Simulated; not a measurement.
# P4O: from a guess to a relaxed structure, part 3 of 3

Where does this trial cell of P4O go when cell and atoms are let free?

DFT PBE, scalar-relativistic, plane waves, PAW. Earlier steps stand in the parts before.

## Step 4: Final relaxation

The end of the coarse run is made exact in the group found at a tolerance of 0.06 Å and reduced to its primitive cell.

File input.yaml:

```yaml
crystal:
  lattice:
    - [3.0297562376, -4.8065772662, 0.0]
    - [3.0297562376, 4.8065772662, 0.0]
    - [0.0, 0.0, 3.1575438657]
  atoms:
    - { symbol: P, position: [0.7590990401, 0.7590990401, 0.5] }
    - { symbol: P, position: [0.2409009599, 0.2409009599, 0.5] }
    - { symbol: P, position: [0.6145496215, 0.3854503785, 0.0] }
    - { symbol: P, position: [0.3854503785, 0.6145496215, 0.0] }
    - { symbol: O, position: [0.0, 0.0, 0.0] }
basis:
  ecutwfc: 420
kpoints:
  mp_grid: { grid: [8, 8, 12] }
hamiltonian:
  xc: pbe
scf:
  occupations: { method: gaussian, width: 0.1 }
output:
  forces: true
  stress: true
  eigenvalues: true
  write_density: true
  write_potential: true
  elf: true
  volumetric_format: npy
relax:
  adjacent_minimum: "off"
  f_tol: 0.01
  max_steps: 80
  cell: { stress_tol: 0.05 }
```

Started as:

```console
dft run input.yaml --threads 1 --pin off --max-ram 2048MiB --backend cpu --events-out ev --progress --plain --runs-dir out
```

Output:

```text
Warning: RAYON_NUM_THREADS=1 ignored (pool sized by the plan → 1); use --threads N
[... 9 set-up lines as earlier in the session ...]
Crystal: 5 atoms, lattice volume = 91.965 Å³
Basis set: ecut = 420 eV, 1801 PW (Γ), exchange–correlation on 80×80×48 points (8 copies of the dense FFT grid, shifted against one another)
Bands: 18, of which v1, the nominal top of the filled ones, is band 13 counted from 1 (12 counted from 0)
[... 1 set-up line as earlier in the session ...]
Space group: Cmmm (ITA 65), of the structure as read, at distance tolerance 4.5e-5 Å
k-points: 147 of 768
[... 8 set-up lines as earlier in the session ...]
SCF iter   1: F=—  HF=-3586.271265 eV  |F-HF|=—  |Δ(HF+E_count)|=         —  Δρ=7.36e-3  dr2=6.72e-2  ethr=1.77e-3  ⟨swp⟩=7.7  Hψ=17560  notcnv=0
preconditioner: auto → Kerker (q_TF=auto, 2.210 Å⁻¹)  [metal: Δε(μ)=0.008 eV  Ē_g=9.315 eV  σ=0.100 eV  W_gap=0.05  n_scr=10 (ndim 8)  ℏωp=19.7 eV  f_vac=0.000  D(μ)=1.66/eV (n_scr^D=6)]
SCF iter   2: F=—  HF=-3586.266350 eV  |F-HF|=—  |Δ(HF+E_count)|=   4.92e-3  Δρ=3.28e-3  dr2=1.62e-2  ethr=2.58e-4  ⟨swp⟩=1.2  Hψ=3871  notcnv=0
SCF iter   3: F=—  HF=-3586.265527 eV  |F-HF|=—  |Δ(HF+E_count)|=   8.23e-4  Δρ=6.68e-4  dr2=1.35e-3  ethr=6.22e-5  ⟨swp⟩=2.4  Hψ=3563  notcnv=0
SCF iter   4: F=—  HF=-3586.265692 eV  |F-HF|=—  |Δ(HF+E_count)|=   1.65e-4  Δρ=2.41e-4  dr2=1.24e-4  ethr=5.20e-6  ⟨swp⟩=2.2  Hψ=3585  notcnv=0
SCF iter   5: F=—  HF=-3586.265755 eV  |F-HF|=—  |Δ(HF+E_count)|=   6.33e-5  Δρ=8.38e-5  dr2=1.44e-5  ethr=4.78e-7  ⟨swp⟩=2.2  Hψ=4005  notcnv=0
SCF iter   6: F=—  HF=-3586.265769 eV  |F-HF|=—  |Δ(HF+E_count)|=   1.44e-5  Δρ=2.09e-5  dr2=9.84e-7  ethr=5.54e-8  ⟨swp⟩=2.1  Hψ=3979  notcnv=0  defer=31
SCF iter   7: F=-3586.265770 eV  HF=-3586.265770 eV  |F-HF|=3.62e-8  |Δ(HF+E_count)|=   4.24e-7  Δρ=6.12e-6  dr2=5.12e-8  ethr=3.85e-10  ⟨swp⟩=13.8  Hψ=24480  notcnv=0
SCF 1 converged in 7 iterations: F = -3586.265770 eV  dr2 = 5.12e-8
relax step   1: F+E_penalty+E_count = -3586.26576993 eV  Δ(F+E_penalty+E_count) = +0.000e0 eV  max|allowed force component| = 1.441e-1 eV/Å  Δτ_max = 0.0000 Å  P = +0.467 GPa  Ω = 91.965 Å³  (7 SCF iters, dr2 threshold 1.00e-7 eV, accepted)
Crystal: 5 atoms, lattice volume = 92.439 Å³
Basis set: ecut = 420 eV, 1817 PW (Γ), exchange–correlation on 80×80×48 points (8 copies of the dense FFT grid, shifted against one another)
[... 2 set-up lines as earlier in the session ...]
iter 1 solved again at ethr=1.59e-5 eV; its pass at ethr=3.10e-3 eV (dr2=4.14e-3 eV) is discarded
SCF iter   1: F=—  HF=-3586.271668 eV  |F-HF|=—  |Δ(HF+E_count)|=         —  Δρ=1.44e-3  dr2=3.92e-3  ethr=1.59e-5  ⟨swp⟩=2.0  Hψ=19472  notcnv=0
preconditioner: auto → Kerker (q_TF=auto, 2.208 Å⁻¹)  [metal: Δε(μ)=0.008 eV  Ē_g=9.272 eV  σ=0.100 eV  W_gap=0.04  n_scr=10 (ndim 8)  ℏωp=19.7 eV  f_vac=0.005  D(μ)=1.71/eV (n_scr^D=6)]
SCF iter   2: F=—  HF=-3586.271156 eV  |F-HF|=—  |Δ(HF+E_count)|=   5.12e-4  Δρ=7.45e-4  dr2=1.35e-3  ethr=1.51e-5  ⟨swp⟩=1.0  Hψ=2654  notcnv=0
SCF iter   3: F=—  HF=-3586.270847 eV  |F-HF|=—  |Δ(HF+E_count)|=   3.09e-4  Δρ=1.36e-4  dr2=6.28e-5  ethr=5.21e-6  ⟨swp⟩=2.3  Hψ=3476  notcnv=0
SCF iter   4: F=—  HF=-3586.270844 eV  |F-HF|=—  |Δ(HF+E_count)|=   2.30e-6  Δρ=6.05e-5  dr2=7.04e-6  ethr=2.42e-7  ⟨swp⟩=2.4  Hψ=3895  notcnv=0
iter 5 did not close the SCF: its close was put off for the readings that it lacked (scf_convergence_deferred on its scf_iter line)
SCF iter   5: F=-3586.270846 eV  HF=-3586.270846 eV  |F-HF|=3.42e-7  |Δ(HF+E_count)|=   1.73e-6  Δρ=1.59e-5  dr2=4.71e-7  ethr=2.71e-8  ⟨swp⟩=2.6  Hψ=4561  notcnv=0
SCF iter   6: F=-3586.270847 eV  HF=-3586.270847 eV  |F-HF|=2.57e-8  |Δ(HF+E_count)|=   4.61e-7  Δρ=4.11e-6  dr2=3.21e-8  ethr=1.81e-9  ⟨swp⟩=10.1  Hψ=22590  notcnv=0
SCF 2 converged in 6 iterations: F = -3586.270847 eV  dr2 = 3.21e-8
relax step   2: F+E_penalty+E_count = -3586.27084658 eV  Δ(F+E_penalty+E_count) = -5.077e-3 eV  max|allowed force component| = 1.516e-2 eV/Å  Δτ_max = 0.0064 Å  P = +0.142 GPa  Ω = 92.439 Å³  energy of the carried Pulay correction = -4.174e-4 eV  (6 SCF iters, dr2 threshold 5.00e-7 eV, accepted)
Crystal: 5 atoms, lattice volume = 92.530 Å³
iter 1 solved again at ethr=1.89e-6 eV; its pass at ethr=3.10e-3 eV (dr2=4.91e-4 eV) is discarded
SCF iter   1: F=—  HF=-3586.272389 eV  |F-HF|=—  |Δ(HF+E_count)|=         —  Δρ=4.54e-4  dr2=5.02e-4  ethr=1.89e-6  ⟨swp⟩=3.3  Hψ=18954  notcnv=0
preconditioner: auto → Kerker (q_TF=auto, 2.208 Å⁻¹)  [metal: Δε(μ)=0.017 eV  Ē_g=9.273 eV  σ=0.100 eV  W_gap=0.10  n_scr=10 (ndim 8)  ℏωp=19.7 eV  f_vac=0.005  D(μ)=1.63/eV (n_scr^D=6)]
SCF iter   2: F=—  HF=-3586.272328 eV  |F-HF|=—  |Δ(HF+E_count)|=   6.17e-5  Δρ=2.42e-4  dr2=1.79e-4  ethr=1.89e-6  ⟨swp⟩=1.0  Hψ=2652  notcnv=0
SCF iter   3: F=—  HF=-3586.272297 eV  |F-HF|=—  |Δ(HF+E_count)|=   3.04e-5  Δρ=4.74e-5  dr2=4.70e-6  ethr=6.89e-7  ⟨swp⟩=2.1  Hψ=3382  notcnv=0
iter 4 did not close the SCF: its close was put off for the readings that it lacked (scf_convergence_deferred on its scf_iter line)
SCF iter   4: F=-3586.272297 eV  HF=-3586.272297 eV  |F-HF|=1.32e-8  |Δ(HF+E_count)|=   3.73e-7  Δρ=1.55e-5  dr2=3.46e-7  ethr=1.81e-8  ⟨swp⟩=2.3  Hψ=3957  notcnv=0
iter 5 did not close the SCF: its close was put off for the readings that it lacked (scf_convergence_deferred on its scf_iter line)
SCF iter   5: F=-3586.272297 eV  HF=-3586.272297 eV  |F-HF|=1.50e-8  |Δ(HF+E_count)|=   6.52e-8  Δρ=3.94e-6  dr2=2.77e-8  ethr=1.33e-9  ⟨swp⟩=2.6  Hψ=4518  notcnv=0
SCF iter   6: F=-3586.272297 eV  HF=-3586.272297 eV  |F-HF|=2.02e-9  |Δ(HF+E_count)|=   1.89e-8  Δρ=1.03e-6  dr2=2.16e-9  ethr=1.07e-10  ⟨swp⟩=8.9  Hψ=20726  notcnv=0
SCF 3 converged in 6 iterations: F = -3586.272297 eV  dr2 = 2.16e-9
relax step   3: F+E_penalty+E_count = -3586.27229680 eV  Δ(F+E_penalty+E_count) = -1.450e-3 eV  max|allowed force component| = 1.185e-2 eV/Å  Δτ_max = 0.0004 Å  P = +0.072 GPa  Ω = 92.530 Å³  energy of the carried Pulay correction = -4.975e-4 eV  (6 SCF iters, dr2 threshold 5.00e-7 eV, accepted)
Crystal: 5 atoms, lattice volume = 92.715 Å³
iter 1 solved again at ethr=1.20e-7 eV; its pass at ethr=3.10e-3 eV (dr2=3.11e-5 eV) is discarded
SCF iter   1: F=—  HF=-3586.272211 eV  |F-HF|=—  |Δ(HF+E_count)|=         —  Δρ=1.42e-4  dr2=3.05e-5  ethr=1.20e-7  ⟨swp⟩=3.3  Hψ=18886  notcnv=0
preconditioner: auto → Kerker (q_TF=auto, 2.207 Å⁻¹)  [metal: Δε(μ)=0.017 eV  Ē_g=9.266 eV  σ=0.100 eV  W_gap=0.10  n_scr=10 (ndim 8)  ℏωp=19.7 eV  f_vac=0.006  D(μ)=1.62/eV (n_scr^D=6)]
SCF iter   2: F=—  HF=-3586.272214 eV  |F-HF|=—  |Δ(HF+E_count)|=   2.44e-6  Δρ=8.02e-5  dr2=1.12e-5  ethr=1.17e-7  ⟨swp⟩=1.0  Hψ=2646  notcnv=0
SCF iter   3: F=—  HF=-3586.272212 eV  |F-HF|=—  |Δ(HF+E_count)|=   1.93e-6  Δρ=1.57e-5  dr2=4.08e-7  ethr=4.31e-8  ⟨swp⟩=2.7  Hψ=3902  notcnv=0
iter 4 did not close the SCF: its close was put off for the readings that it lacked (scf_convergence_deferred on its scf_iter line)
SCF iter   4: F=-3586.272212 eV  HF=-3586.272212 eV  |F-HF|=1.86e-8  |Δ(HF+E_count)|=   1.10e-7  Δρ=5.14e-6  dr2=5.62e-8  ethr=1.57e-9  ⟨swp⟩=2.6  Hψ=4168  notcnv=0
iter 5 did not close the SCF: its close was put off for the readings that it lacked (scf_convergence_deferred on its scf_iter line)
SCF iter   5: F=-3586.272212 eV  HF=-3586.272212 eV  |F-HF|=2.83e-9  |Δ(HF+E_count)|=   3.22e-8  Δρ=1.73e-6  dr2=6.17e-9  ethr=2.16e-10  ⟨swp⟩=2.1  Hψ=4067  notcnv=0
SCF iter   6: F=-3586.272212 eV  HF=-3586.272212 eV  |F-HF|=1.15e-10  |Δ(HF+E_count)|=   5.04e-9  Δρ=4.00e-7  dr2=4.58e-10  ethr=2.37e-11  ⟨swp⟩=7.4  Hψ=19128  notcnv=0
SCF 4 converged in 6 iterations: F = -3586.272212 eV  dr2 = 4.58e-10
relax step   4: F+E_penalty+E_count = -3586.27221181 eV  Δ(F+E_penalty+E_count) = +8.499e-5 eV  max|allowed force component| = 3.457e-4 eV/Å  Δτ_max = 0.0019 Å  P = -0.008 GPa  Ω = 92.715 Å³  energy of the carried Pulay correction = -6.591e-4 eV  (6 SCF iters, dr2 threshold 7.41e-8 eV, accepted)
Initial wavefunctions: pseudopotential atomic-orbital guess (no wavefunctions were taken with the density)
iter 1 solved again at ethr=1.75e-6 eV; its pass at ethr=3.10e-3 eV (dr2=4.55e-4 eV) is discarded
SCF iter   1: F=—  HF=-3586.272906 eV  |F-HF|=—  |Δ(HF+E_count)|=         —  Δρ=5.99e-5  dr2=3.00e-7  ethr=1.75e-6  ⟨swp⟩=3.2  Hψ=24819  notcnv=0
eigensolver tolerance schedule: the retry pair's looser diagonalisation over-reported the residual by 1514.76 of it (diagonalisation noise at 5.93 of the residual, at the tolerance the schedule requests for it); recorded, not acted on — ethr = c·dr2/N_el stays at c = 1.0e-1
preconditioner: auto → Kerker (q_TF=auto, 2.207 Å⁻¹)  [metal: Δε(μ)=0.018 eV  Ē_g=9.266 eV  σ=0.100 eV  W_gap=0.10  n_scr=10 (ndim 8)  ℏωp=19.7 eV  f_vac=0.005  D(μ)=1.62/eV (n_scr^D=6)]
SCF iter   2: F=—  HF=-3586.272941 eV  |F-HF|=—  |Δ(HF+E_count)|=   3.48e-5  Δρ=2.97e-5  dr2=5.85e-8  ethr=1.15e-9  ⟨swp⟩=2.9  Hψ=5594  notcnv=0
SCF iter   3: F=—  HF=-3586.272950 eV  |F-HF|=—  |Δ(HF+E_count)|=   9.78e-6  Δρ=3.55e-6  dr2=1.52e-9  ethr=2.25e-10  ⟨swp⟩=2.0  Hψ=4528  notcnv=0
SCF iter   4: F=—  HF=-3586.272950 eV  |F-HF|=—  |Δ(HF+E_count)|=   1.05e-7  Δρ=2.75e-7  dr2=8.04e-11  ethr=5.83e-12  ⟨swp⟩=2.0  Hψ=4562  notcnv=0
iter 5 did not close the SCF: its close was put off for the readings that it lacked (scf_convergence_deferred on its scf_iter line)
SCF iter   5: F=-3586.272950 eV  HF=-3586.272950 eV  |F-HF|=2.27e-12  |Δ(HF+E_count)|=  7.59e-11  Δρ=7.49e-8  dr2=1.84e-11  ethr=1.00e-12  ⟨swp⟩=1.1  Hψ=2658  notcnv=0
iter 6 did not close the SCF: its close was put off for the readings that it lacked (scf_convergence_deferred on its scf_iter line)
SCF iter   6: F=-3586.272950 eV  HF=-3586.272950 eV  |F-HF|=1.82e-12  |Δ(HF+E_count)|=  1.36e-12  Δρ=2.70e-8  dr2=1.54e-12  ethr=1.00e-12  ⟨swp⟩=1.0  Hψ=2647  notcnv=0
iter 7 did not close the SCF: its close was put off for the readings that it lacked (scf_convergence_deferred on its scf_iter line)
SCF iter   7: F=-3586.272950 eV  HF=-3586.272950 eV  |F-HF|=0.00e0  |Δ(HF+E_count)|=  1.82e-12  Δρ=6.23e-9  dr2=4.12e-14  ethr=1.00e-12  ⟨swp⟩=1.0  Hψ=2651  notcnv=0
iter 8 did not close the SCF: its close was put off for the readings that it lacked (scf_convergence_deferred on its scf_iter line)
SCF iter   8: F=-3586.272950 eV  HF=-3586.272950 eV  |F-HF|=1.36e-12  |Δ(HF+E_count)|=  9.09e-13  Δρ=1.59e-9  dr2=2.24e-15  ethr=1.00e-12  ⟨swp⟩=1.0  Hψ=2652  notcnv=0
SCF iter   9: F=-3586.272950 eV  HF=-3586.272950 eV  |F-HF|=4.55e-13  |Δ(HF+E_count)|=  1.36e-12  Δρ=4.66e-10  dr2=2.59e-16  ethr=1.00e-12  ⟨swp⟩=5.4  Hψ=12171  notcnv=0
SCF 5 converged in 9 iterations: F = -3586.272950 eV  dr2 = 2.59e-16
relax step   5: F+E_penalty+E_count = -3586.27295050 eV  Δ(F+E_penalty+E_count) = -7.387e-4 eV  max|allowed force component| = 4.764e-4 eV/Å  Δτ_max = 0.0000 Å  P = +0.007 GPa  Ω = 92.715 Å³  stress off target by 4.93e-2 GPa  SCF on the basis re-selected at this cell (its energy is not comparable with the rows above)  (9 SCF iters)
basis re-selected at this cell: Δ(F+E_penalty+E_count) = -7.387e-4 eV, ΔP = +0.016 GPa vs the last step (what re-selecting the basis moved, of the pressure what is left beyond the Pulay correction that the steps carried, after the strain that the cell walked since its last selection, with what the two solves' SCF thresholds leave and, on support functions, any second-order correction that the steps lacked; it is no measure of the basis error at this ecutwfc). This SCF's stress stands 4.93e-2 GPa from its target on what of the cell is left free (relax.cell.stress_tol is 5.00e-2 GPa) and its largest allowed force component is 4.76e-4 eV/Å (relax.f_tol is 1.00e-2 eV/Å): within both
SCF converged after 9 iterations
Free energy (F): -3586.272950 eV
Harris-Foulkes:  -3586.272950 eV  (|F-HF|=4.55e-13)
Internal energy: -3586.264873 eV  (E = F + TS)
E sigma→0 (E₀):  -3586.268912 eV
Entropy (-TS):   -0.008078 eV (-1.616 meV/atom)
Fermi energy:    6.260279 eV
--- Per-component energies (eV) ---
  E_band       = -20.870644
  E_kinetic    = 448.092941
  E_local      = -898.666458  (includes V_loc(G=0)·N_el)
  E_nonlocal   = 183.196697
  E_hartree    = 321.769531
  E_xc         = -316.239869
  E_vxc        = -332.786022  (∫ρ·V_xc dr)
  E_paw        = -2433.880177  (= ΣΔE_a)
  E_vpaw       = -64.249168  (= ΣTr[D̂ρ^β])
  E_aug_tail   = 0.002305  (compensation charges beyond the density's cutoff)
  E_ewald      = -890.539841
  E_smearing   = -0.008078  (= −TS)
  E_closure    = -0.000000  (closes the sum)
  Σ components = -3586.272950   (vs F -3586.272950, Δ=0.00e0)
--- Forces (eV/Å), atoms counted from 1 ---
  atom   1  P      0.00047643     0.00000000     0.00000000
  atom   2  P     -0.00047643    -0.00000000    -0.00000000
  atom   3  P      0.00000000    -0.00004257     0.00000000
  atom   4  P      0.00000000     0.00004257    -0.00000000
  atom   5  O      0.00000000    -0.00000000     0.00000000
  max |Σ_I F_I| component: 1.58e-30 eV/Å
--- Stress (GPa, compression-positive) ---
        0.009588      -0.000000      -0.000000
       -0.000000       0.049347       0.000000
       -0.000000       0.000000      -0.036869
  P = ⅓ Tr σ = 0.0074 GPa (0.074 kbar)
--- Band table (eV; the first three rows and the last of 147) ---
  k-point 0: bands = ["-13.0620", "-9.2518", "-5.7068", "-3.5122", "-0.1321", "1.2321", "1.4026", "1.7717", "1.8221", "1.9345", "3.9884", "6.5987", "6.6923", "6.9055", "7.2000", "8.4728", "9.8789", "10.8093"]
  k-point 1: bands = ["-13.0184", "-9.1711", "-5.6131", "-3.4269", "-0.8633", "1.4036", "1.8639", "1.8652", "1.9325", "1.9902", "3.0610", "5.3803", "6.4519", "7.5907", "8.1687", "8.5735", "10.1936", "10.5232"]
  k-point 2: bands = ["-12.8952", "-8.9306", "-5.3329", "-3.1749", "-2.0460", "1.3511", "1.7871", "1.9276", "2.1399", "2.1482", "2.9565", "3.8239", "5.6048", "7.8330", "8.9559", "9.3967", "9.7167", "10.7212"]
  k-point 146: bands = ["-12.3070", "-6.7591", "-5.9962", "-2.9542", "-1.9618", "-1.8729", "-1.7557", "1.1373", "3.2883", "3.4356", "3.5947", "5.3765", "5.9532", "6.4427", "6.9556", "7.4140", "8.3147", "9.6823"]
--- Relaxed structure (4 steps of the walk, 4 accepted, 1 SCFs on fresh bases) ---
  F+E_penalty+E_count = -3586.27295050 eV   max|allowed force component| = 4.764e-4 eV/Å   (the final SCF, on the basis selected at the relaxed cell)
  cell:  # Å, volume = 92.7149 Å³
    - [3.0617110915827257, -4.8125591809026185, 0.0]
    - [3.0617110915827257, 4.8125591809026185, 0.0]
    - [0.0, 0.0, 3.1461475874994957]
  atoms:
    - { symbol: P, position: [0.7603011667348759, 0.7603011667348759, 0.5] }
    - { symbol: P, position: [0.2396988332651241, 0.2396988332651241, 0.5] }
    - { symbol: P, position: [0.6139359269662698, 0.38606407303373025, 0.0] }
    - { symbol: P, position: [0.38606407303373025, 0.6139359269662698, 0.0] }
    - { symbol: O, position: [2.073328020296275e-20, 3.652292590525393e-20, 0.0] }
```

Run time: 94 s. Hardware: 1 thread of Arm Neoverse V1, shared host; peak memory 0.49 GiB.

The steps of the relaxation:

```csv
step,energy from step 1 (eV/cell),largest force component (eV/Å),pressure (GPa),volume (Å³)
1,0.0000,0.1441,0.47,91.97
2,-0.0051,0.0152,0.14,92.44
3,-0.0065,0.0118,0.07,92.53
4,-0.0064,0.0003,-0.01,92.71
5,-0.0072,0.0005,0.01,92.71
```

Step 1 is the start. Step 5 repeats the geometry before it on a plane-wave basis chosen anew for that cell, so its energy need not be comparable with the rows above.

Lengths and angles in the start's conventional setting:

|  | before | after | change |
| --- | --- | --- | --- |
| a (Å) | 6.060 | 6.123 | +1.1 % |
| b (Å) | 9.613 | 9.625 | +0.1 % |
| c (Å) | 3.158 | 3.146 | -0.4 % |
| volume (Å³/atom) | 18.39 | 18.54 | +0.8 % |
| shortest distance (Å) | 2.150 | 2.151 | +0.1 % |
| space group (0.01 Å) | Cmmm | Cmmm | same |

The run keeps the 8 symmetry operations of the start, so it could not have lowered the symmetry.

The maps below are laid out on this run's own conventional cell (a, b, c = 6.123, 9.625, 3.146 Å).

Density in a lattice plane of the grid's cell (edges 6.12 and 9.63 Å, at 0.000 of the third edge), which holds P and O.

Ten even steps from '0' (0.02 e/Å³) to '9' (7.66 e/Å³):
```
4200000000000002
0000000000000000
0000000000000000
0000000000000000
0000000000000000
0000000000000000
0000000000000000
0000000000000000
0000000242000000
0000001595100000
0000000242000000
0000000000000000
0000000000000000
0000000000000000
0000000000000000
0000000000000000
0000000000000000
0000000000000000
4200000000000002
9510000000000015
```
Columns run along the first of these edges and rows up along the second, over one cell in 16 and 20 even steps from the bottom left corner. Atoms in the plane (fractional): P at (0.00, 0.39), P at (0.50, 0.89), P at (0.00, 0.61), P at (0.50, 0.11), O at (0.00, 0.00), O at (0.50, 0.50).

ELF in the same plane.

Ten even steps from ' ' (0.02) to '@' (0.94):
```
%%%%++    --****++****--    ++%%
##**..  ..++##      ##++..  ..**
        ::##@@**..**@@##::      
          **@@@@@@@@@@**        
@@%%++      ++%%@@%%++      ++%%
@@@@@@**                  **@@@@
..**@@##::              ::##@@**
    ##++..  ..**##**..  ..++##  
++****--    ++%%%%%%++    --****
%%##==..  ..####::####..  ..==##
++****--    ++%%%%%%++    --****
    ##++..  ..**##**..  ..++##  
..**@@##::              ::##@@**
@@@@@@**                  **@@@@
@@%%++      ++%%@@%%++      ++%%
          **@@@@@@@@@@**        
        ::##@@**..**@@##::      
##**..  ..++##      ##++..  ..**
%%%%++    --****++****--    ++%%
::####..  ..==##%%##==..  ..####
```
Columns run along the first of these edges and rows up along the second, over one cell in 16 and 20 even steps from the bottom left corner. Atoms in the plane (fractional): P at (0.00, 0.39), P at (0.50, 0.89), P at (0.00, 0.61), P at (0.50, 0.11), O at (0.00, 0.00), O at (0.50, 0.50).

Both are smooth fields of the valence electrons: close to the nuclei they are not physical.

The highest ELF values outside the cores: 0.94 beside P, off the lines to its neighbours, 0.9 Å from P; 0.87 beside O, off the lines to its neighbours, 0.6 Å from O; 0.76 on the P–P line, 1.1 Å from P.

## Step 5: The same system, input altered

File input.yaml:

```yaml
crystal:
  lattice:
    - [3.0617110916, -4.8125591809, 0.0]
    - [3.0617110916, 4.8125591809, 0.0]
    - [0.0, 0.0, 3.1461475875]
  atoms:
    - { symbol: P, position: [0.7603011667, 0.7603011667, 0.5] }
    - { symbol: P, position: [0.2396988333, 0.2396988333, 0.5] }
    - { symbol: P, position: [0.613935927, 0.386064073, 0.0] }
    - { symbol: P, position: [0.386064073, 0.613935927, 0.0] }
    - { symbol: O, position: [0.0, 0.0, 0.0] }
basis:
  ecutwfc: 420
  ecutrho_ratio: 2
kpoints:
  mp_grid: { grid: [8, 8, 12] }
hamiltonian:
  xc: pbe
scf:
  occupations: { method: gaussian, width: 0.1 }
  max_iter: 80
output:
  forces: true
  eigenvalues: true
  stress: true
```

Started as:

```console
dft run input.yaml --threads 1 --pin off --max-ram 2048MiB --backend cpu --events-out ev --progress --plain --runs-dir out
```

Output (excerpt; [...] marks lines left out):

```text
Warning: basis.ecutrho_ratio = 2 (ecutrho = 840 eV) is below the records' recommended 1680 eV
settings of this run that can trade accuracy for cost: basis.ecutrho_ratio < 4. Do not mix this run's numbers with those of runs without the same settings; the input reference describes each key
Warning: RAYON_NUM_THREADS=1 ignored (pool sized by the plan → 1); use --threads N
[...]
[... 2 set-up lines as earlier in the session ...]
[...]
       -0.000000       0.255260       0.000000
       -0.000000       0.000000       0.100412
  P = ⅓ Tr σ = 0.1665 GPa (1.665 kbar)
--- Band table (eV; the first three rows and the last of 147) ---
  k-point 0: bands = ["-13.0598", "-9.2514", "-5.7067", "-3.5122", "-0.1317", "1.2325", "1.4032", "1.7720", "1.8227", "1.9344", "3.9888", "6.5991", "6.6923", "6.9058", "7.2003", "8.4731", "9.8791", "10.8096"]
[...]
settings of this run that can trade accuracy for cost: basis.ecutrho_ratio < 4. Do not mix this run's numbers with those of runs without the same settings; the input reference describes each key
```

It took 24 s on 1 thread of Arm Neoverse V1, shared host; peak memory 0.49 GiB.

## Step 6: Can this result be trusted?

The run converged and reported no error, with warnings (cutoff below recommended). Its log warns: «basis.ecutrho_ratio = 2 (ecutrho = 840 eV) is below the records' recommended 1680 eV»

In the input, basis.ecutrho_ratio is 2. The grid or cutoff for the density and potential is too coarse for the wavefunction basis: a density holds Fourier components up to twice the waves' wavevector.

The way back: delete basis.ecutrho_ratio (the default then holds).

| run | ending | energy change | pressure (GPa) | gap (eV) | force (eV/Å) | cycles | time |
| --- | --- | --- | --- | --- | --- | --- | --- |
| step 4 | converged | 0 | 0.0 | 0.00 | 0.00 | - | 94 s |
| altered | converged | -1.7 meV/atom | 0.2 | 0.00 | 0.00 | 7 | 24 s |

Changing the numerical grids moves the energy by -1.7 meV/atom. The log warns that the cutoff is under what these potentials recommend, so the shift holds truncation error.

## Step 7: What came out

The summary covers parts 1 to 3. Changes of volume or cell count from the first structure of part 1.

| quantity | value |
| --- | --- |
| symmetry at the end (tolerance 0.05 Å) | space group Cmmm (No. 65) |
| conventional cell | a = 6.123 Å, b = 9.625 Å, c = 3.146 Å, α = 90.00°, β = 90.00°, γ = 90.00° |
| volume | 18.54 Å³/atom |
| energy over the elements (uncorrected; H, N, O, F and Cl as molecules), black P | +0.28 eV/atom |
| gap on the mesh | none (metal) |

The space group Cmmm (No. 65) is kept, and the volume per atom grows by 14.8 % from the first guess. The formation energy is positive, so the separate elements lie lower. No finished test with a distortion of lower symmetry is shown, so the end may be a saddle point. Spin polarisation is off in the runs that give these values; a magnetic solution could lie lower.
